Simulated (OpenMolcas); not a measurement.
# CH2BNO (SMILES OC1=NB1): a chain of runs

Wanted: a series of 17 runs (UHF/6-31G*, CASSCF(6,6)/6-31G*, CASPT2[IPEA 0.5](6,6)/6-31G*, MC-PDFT[ftPBE](6,6)/6-31G*, CASPT2[IPEA 0.1](6,6)/6-31G*, CASPT2[IPEA 0](6,6)/6-31G*, RASSCF(6,10)/6-31G*, DMRG(6,6)/6-31G*, and more) of CH2BNO. 

The calculation is run with OpenMolcas 26.06.

1 further run of the same task is left out (it didn't finish).

### 1 Starting point

CH2BNO has 6 atoms, charge 0, and is taken as a singlet. As SMILES, `OC1=NB1`. Geometry: relaxed at GFN2-xTB. This is one conformer, not always the lowest.

Bond lengths: O1–C2 1.301 Å, C2–N3 1.317 Å, C2–B4 1.460 Å, N3–B4 1.435 Å, O1–H5 0.974 Å, B4–H6 1.146 Å. Angles: O1–C2–N3 134.2°, O1–C2–B4 163.8°, N3–C2–B4 62.0°, C2–N3–B4 63.9°, C2–B4–N3 54.1°, C2–O1–H5 111.3°, C2–B4–H6 158.5°, N3–B4–H6 147.4°.

### 2 The energy at UHF/6-31G(d) (RICD fitting, Cartesian functions, scramble 0.25) (run 1)

The input, step1.inp:

```
* CH2BNO Hartree-Fock

&GATEWAY
 Coord
 6
 bohr
 O      1.36026266     1.04556657    -2.44594811
 C      0.27312212     0.25290205    -0.38760173
 N     -1.18440475    -1.68625931     0.16756202
 B     -0.59923215    -0.00893840     2.21576057
 H      0.99017869    -0.06309796    -3.86687098
 H     -0.83990767     0.45982706     4.31711713
 Basis
 6-31G*
 Group
 NoSym
 RICD

&SEWARD

&SCF
 UHF
 Scramble
 0.25
 PrOrbitals
 1 2
```

The run is started by

```bash
export MOLCAS_MEM=1860
pymolcas step1.inp > step1.log
```

The log of the run:

```text
--- Start Module: gateway ---
[...]
--- Stop Module: gateway /rc=_RC_ALL_IS_WELL_ ---
--- Start Module: seward ---
[...]
      Basis functions           64
--- Stop Module: seward /rc=_RC_ALL_IS_WELL_ ---
--- Start Module: scf ---
[...]
       Convergence after  20 Iterations
[...]
::    Total SCF energy                               -192.9892072974
[...]
      Total spin, S                                     0.0000000000
[...]
      Total electronic charge=   28.000000
      Total            charge=   -0.000000
[...]
      Dipole Moment (debye):
      Origin of the operator (angstrom)=    0.0193   -0.0342   -0.1595
                   X=  5.3158E-01               Y=  4.9827E-01               Z= -7.4079E-01           Total=  1.0391E+00
      Quadrupole Moment (debye*angstrom):
[...]
--- Stop Module: scf /rc=_RC_ALL_IS_WELL_ ---
[...]
```

It took 3.3 s on 1 thread of Arm Neoverse V1, shared host; peak memory 0.08 GiB.

### 3 The excited states at CASSCF(6,6)/6-31G(d) (RICD fitting, Cartesian functions, 4 states averaged) (run 2)

The input, step2.input:

```
* CH2BNO CASSCF
>>> EXPORT MOLCAS_PRINT=2

&GATEWAY
  Coord
  6
  bohr
  O      1.36026266     1.04556657    -2.44594811
  C      0.27312212     0.25290205    -0.38760173
  N     -1.18440475    -1.68625931     0.16756202
  B     -0.59923215    -0.00893840     2.21576057
  H      0.99017869    -0.06309796    -3.86687098
  H     -0.83990767     0.45982706     4.31711713
  Basis=6-31G*
  Group=NoSym
  RICD

&SEWARD

&RASSCF
  FileOrb=$CurrDir/step1.UnaOrb
  Spin=1
  Nactel=6 0 0
  Inactive=11
  Ras2=6
  CIRoot=4 4 1
  OrbListing=Nothing
  OrbAppear=Compact
```

The run is started by

```bash
export MOLCAS_MEM=1860
pymolcas step2.input > step2.log
```

The log of the run:

```text
--- Start Module: gateway ---
[...]
      Basis functions           64
[...]
      Number of active orbitals                  6
[...]
      Spin quantum number                      0.0
[...]
      Active orbitals                            6
[...]
      Number of CSFs                           175
[...]
      Number of root(s) required                 4
[...]
      Convergence after 20 iterations
[...]
      printout of CI-coefficients larger than  0.05 for root  1
      energy=    -193.056105
      conf/sym  111111     Coeff  Weight
             1  222000  -0.97453 0.94971
             2  22ud00   0.09128 0.00833
            11  220200   0.11716 0.01373
            26  u2du0d   0.05390 0.00290
            46  022002   0.05801 0.00337
            47  2uudd0   0.05503 0.00303
[...]
      Natural orbitals and occupation numbers for root  1
      sym 1:   1.977469   1.979751   1.955437   0.047234   0.016545   0.023564
      Natural orbitals and occupation numbers for root  2
      sym 1:   1.980001   0.994875   1.990674   1.008925   0.005995   0.019529
      Natural orbitals and occupation numbers for root  3
      sym 1:   0.995563   1.982469   1.990960   1.008291   0.014773   0.007945
      Natural orbitals and occupation numbers for root  4
      sym 1:   1.937966   1.949774   1.081555   0.939307   0.034113   0.057285
      ************************************************************************************************************************
      *                                                    Final results                                                     *
[...]
::    RASSCF root number  1 Total energy:   -193.05610544
::    RASSCF root number  2 Total energy:   -192.80703546
::    RASSCF root number  3 Total energy:   -192.71384189
::    RASSCF root number  4 Total energy:   -192.67104400
[...]
```

Run time: 5.1 s. Hardware: 1 thread of Arm Neoverse V1, shared host; peak memory 0.083 GiB.

The roots found:

```tsv
excited state	energy (eV)
1	6.778
2	9.313
3	10.478
```

Runs 3 to 8 aren't shown in full; the table further down has their settings and results.

### 4 A geometry optimisation at CASSCF(6,6)/6-31G(d) (RICD fitting, Cartesian functions) (run 9)

The input, step9.inp:

```
&GATEWAY
 Coord
 6
 bohr
 O      1.36026266     1.04556657    -2.44594811
 C      0.27312212     0.25290205    -0.38760173
 N     -1.18440475    -1.68625931     0.16756202
 B     -0.59923215    -0.00893840     2.21576057
 H      0.99017869    -0.06309796    -3.86687098
 H     -0.83990767     0.45982706     4.31711713
 Basis=6-31G*
 Group=NoSym
 RICD
>>> COPY $CurrDir/step2.RasOrb $Project.RasOrb
>>> EXPORT MOLCAS_MAXITER=40
>>> Do While

&SEWARD

&RASSCF
 FileOrb=$Project.RasOrb
 Spin=1
 Nactel=6 0 0
 Inactive=11
 Ras2=6
 OrbListing=Nothing
 OrbAppear=Compact

&SLAPAF
>>> EndDo
```

The run is started by

```bash
export MOLCAS_MEM=1860
pymolcas step9.inp > step9.log
```

The log of the run:

```text
--- Start Module: gateway ---
[...]
      Basis functions           64
[...]
      Number of active orbitals                  6
[...]
      Spin quantum number                      0.0
[...]
      Active orbitals                            6
[...]
      Number of CSFs                           175
[...]
      Number of root(s) required                 1
[...]
      Convergence after 19 iterations
[...]
      printout of CI-coefficients larger than  0.05 for root  1
      energy=    -193.076598
      conf/sym  111111     Coeff  Weight
             1  222000  -0.97810 0.95667
            11  220200   0.11589 0.01343
            18  2udud0   0.06172 0.00381
            26  u2du0d   0.06805 0.00463
            31  202020   0.05331 0.00284
            39  ud20ud   0.06280 0.00394
[...]
      Natural orbitals and occupation numbers for root  1
      sym 1:   1.975356   1.980467   1.955435   0.044790   0.019739   0.024212
      ************************************************************************************************************************
      *                                                    Final results                                                     *
[...]
::    RASSCF root number  1 Total energy:   -193.07659789
[...]
--- Start Module: slapaf ---
[...]
      Convergence after  4 iterations
[...]
      Natural orbitals and occupation numbers for root  1
      sym 1:   1.974520   1.979661   1.953347   0.046912   0.020537   0.025024
      ************************************************************************************************************************
      *                                                    Final results                                                     *
[...]
::    RASSCF root number  1 Total energy:   -193.07848637
[...]
      Total electronic charge=   28.000000
      Total            charge=   -0.000000
[...]
```

Wall time 17 s (1 thread of Arm Neoverse V1, shared host); peak memory 0.083 GiB.

Step by step:

```tsv
step	energy from the first frame kept (eV)	largest force (eV/Å)
0	0.0000	1.5706
1	-0.0445	0.4841
2	-0.0508	0.1449
3	-0.0512	0.0859
4	-0.0514	0.0164
```

After the run. Bond lengths: O1–C2 1.309 Å, C2–N3 1.320 Å, C2–B4 1.434 Å, N3–B4 1.456 Å, O1–H5 0.954 Å, B4–H6 1.174 Å. Angles: O1–C2–N3 132.7°, O1–C2–B4 163.6°, N3–C2–B4 63.7°, C2–N3–B4 62.0°, C2–B4–N3 54.4°, C2–O1–H5 109.4°, C2–B4–H6 160.2°, N3–B4–H6 145.5°.

Runs 10 to 16 aren't shown in full; the table further down has their settings and results.

### 5 The distorted shape: the energy at PC-NEVPT2(6,6)/6-31G(d) (RICD fitting, Cartesian functions, pt2 variant PC-NEVPT2) (run 17)

The input, step17.input:

```
* CH2BNO NEVPT2
>>> EXPORT MOLCAS_PRINT=2
&GATEWAY
Coord
6
angstrom
O        0.749233       0.556096      -1.280168
C        0.153878       0.123752      -0.170469
N       -0.639753      -0.897926       0.075042
B       -0.338866      -0.025026       1.175949
H        0.522900      -0.041100      -2.033354
H       -0.439652       0.247542       2.272576
Basis = 6-31G*
Group = NoSym
RICD
&SEWARD
&RASSCF
FileOrb = $CurrDir/step2.RasOrb
Spin = 1
Nactel = 6 0 0
Inactive = 11
Ras2 = 6
OrbListing = Nothing
OrbAppear = Compact
&CASPT2
PC-NEVPT2
```

The run is started by

```bash
export MOLCAS_MEM=1860
pymolcas step17.input > step17.log
```

The log of the run:

```text
--- Start Module: gateway ---
[...]
      Basis functions           64
[...]
      Number of active orbitals                  6
[...]
      Spin quantum number                      0.0
[...]
      Active orbitals                            6
[...]
      Number of CSFs                           175
[...]
      Number of root(s) required                 1
[...]
      Convergence after 19 iterations
[...]
      printout of CI-coefficients larger than  0.05 for root  1
      energy=    -193.075275
      conf/sym  111111     Coeff  Weight
             1  222000  -0.97778 0.95606
            11  220200   0.11723 0.01374
            18  2udud0   0.06212 0.00386
            26  u2du0d   0.06822 0.00465
            31  202020   0.05329 0.00284
            39  ud20ud   0.06336 0.00401
[...]
      Natural orbitals and occupation numbers for root  1
      sym 1:   1.975097   1.980258   1.954625   0.045615   0.019942   0.024463
      ************************************************************************************************************************
      *                                                    Final results                                                     *
[...]
::    RASSCF root number  1 Total energy:   -193.07527508
[...]
      Total electronic charge=   28.000000
      Total            charge=   -0.000000
[...]
      Dipole Moment (debye):
      Origin of the operator (angstrom)=    0.0223   -0.0411   -0.1505
                   X=  3.1655E-01               Y=  3.0288E-01               Z= -4.8838E-01           Total=  6.5609E-01
      Quadrupole Moment (debye*angstrom):
[...]
      E2 (Variational):          -0.4249689926
[...]
      E2 (Variational):          -0.4234064050
      Total energy:            -193.4986814856
[...]
      Reference weight:           0.89176
[...]
::    PC-NEVPT2 Root  1     Total energy:   -193.50024407
[...]
```

It took 4.2 s on 1 thread of Arm Neoverse V1, shared host; peak memory 0.083 GiB.

### 6 Overview of the runs

```tsv
run	level	starting guess	task	partner	energy (Eh)	dipole moment (D) of the reference	wall time
1	UHF/6-31G* (RICD fitting, Cartesian functions, scramble 0.25)	–	energy	base	-192.989207	1.04	3.3 s
2	CASSCF(6,6)/6-31G* (RICD fitting, Cartesian functions, 4 states averaged)	orbitals of step 1	excited	base	-193.056105	0.95	5.1 s
3	CASSCF(6,6)/6-31G* (RICD fitting, Cartesian functions, 4 states averaged)	orbitals of step 2	excited	base	-193.056106	0.95	3.6 s
4	CASPT2[IPEA 0.5](6,6)/6-31G* (RICD fitting, Cartesian functions, ipea shift 0.5 Eh, pt2 variant MS, 4 states averaged, sigma1 shift 0.2)	orbitals of step 2	excited	base	-193.515203	0.95	7.2 s
5	MC-PDFT[ftPBE](6,6)/6-31G* (RICD fitting, Cartesian functions, 4 states averaged)	orbitals of step 2	excited	base	-193.884366	–	12 s
6	CASPT2[IPEA 0.1](6,6)/6-31G* (RICD fitting, Cartesian functions, ipea shift 0.1 Eh, pt2 variant XMS, real shift 0.1 Eh, 4 states averaged)	orbitals of step 2	excited	base	-193.522491	0.95	5.7 s
7	CASPT2[IPEA 0](6,6)/6-31G* (RICD fitting, Cartesian functions, fock type G1, ipea shift 0 Eh, pt2 variant SS, 4 states averaged)	orbitals of step 2	excited	base	-193.517515	0.95	6.3 s
8	RASSCF(6,10)/6-31G* (RICD fitting, Cartesian functions, 4 states averaged)	orbitals of step 2	excited	base	not converged	–	1.8 min
9	CASSCF(6,6)/6-31G* (RICD fitting, Cartesian functions)	orbitals of step 2	optimise	base	-193.078486	0.83	17 s
10	DMRG(6,6)/6-31G* (RICD fitting, Cartesian functions, bond dimension 128)	orbitals of step 2	energy	base	-193.076598	0.92	16 s
11	CASPT2[IPEA 0](6,6)/6-31G* (RICD fitting, Cartesian functions, ipea shift 0 Eh, pt2 variant XDW, real shift 0.3 Eh, 4 states averaged)	orbitals of step 2	excited	base	-193.514314	0.95	6.3 s
12	CASSCF(6,6)/6-31G* (RICD fitting, Cartesian functions, 4 states averaged, root 1)	orbitals of step 2	gradient	base	-193.056106	0.95	5.1 s
13	CASSCF(6,6)/6-31G* (RICD fitting, Cartesian functions, PCM carbontetrachloride, 4 states averaged)	orbitals of step 2	excited	base	-193.062983	1.05	11 s
14	MC-PDFT[tLSDA](5,6)/6-31G* (RICD fitting, Cartesian functions)	orbitals of step 2	energy	cation	-192.573579	–	5.1 s
15	SC-NEVPT2(6,6)/6-31G* (RICD fitting, Cartesian functions, pt2 variant QD-SC-NEVPT2, 4 states averaged)	orbitals of step 2	excited	base	-193.510497	0.95	4.8 s
16	MC-PDFT[ftrevPBE](6,6)/6-31G* (RICD fitting, Cartesian functions, hybrid share 0.25, 4 states averaged)	orbitals of step 2	excited	base	-193.810225	0.95	6 s
17	PC-NEVPT2(6,6)/6-31G* (RICD fitting, Cartesian functions, pt2 variant PC-NEVPT2)	orbitals of step 2	energy	rattled	-193.500244	0.66	4.2 s
```

### 7 Results

| quantity | value |
| --- | --- |
| distorted shape: total energy | -193.50024 Eh |
| distorted shape: dipole moment (CASSCF density) | 0.66 D |
| energy change from gas to solvent at fixed shape | -0.187 eV |

What this shows: The solvent model (PCM, carbontetrachloride) lowers the energy by 0.19 eV (−4.3 kcal/mol) at the same shape. It holds the electrostatic part alone, without cavity or dispersion terms. All runs together took 3.8 min, the longest 1.8 min. 1 of the 17 runs did not end normally.
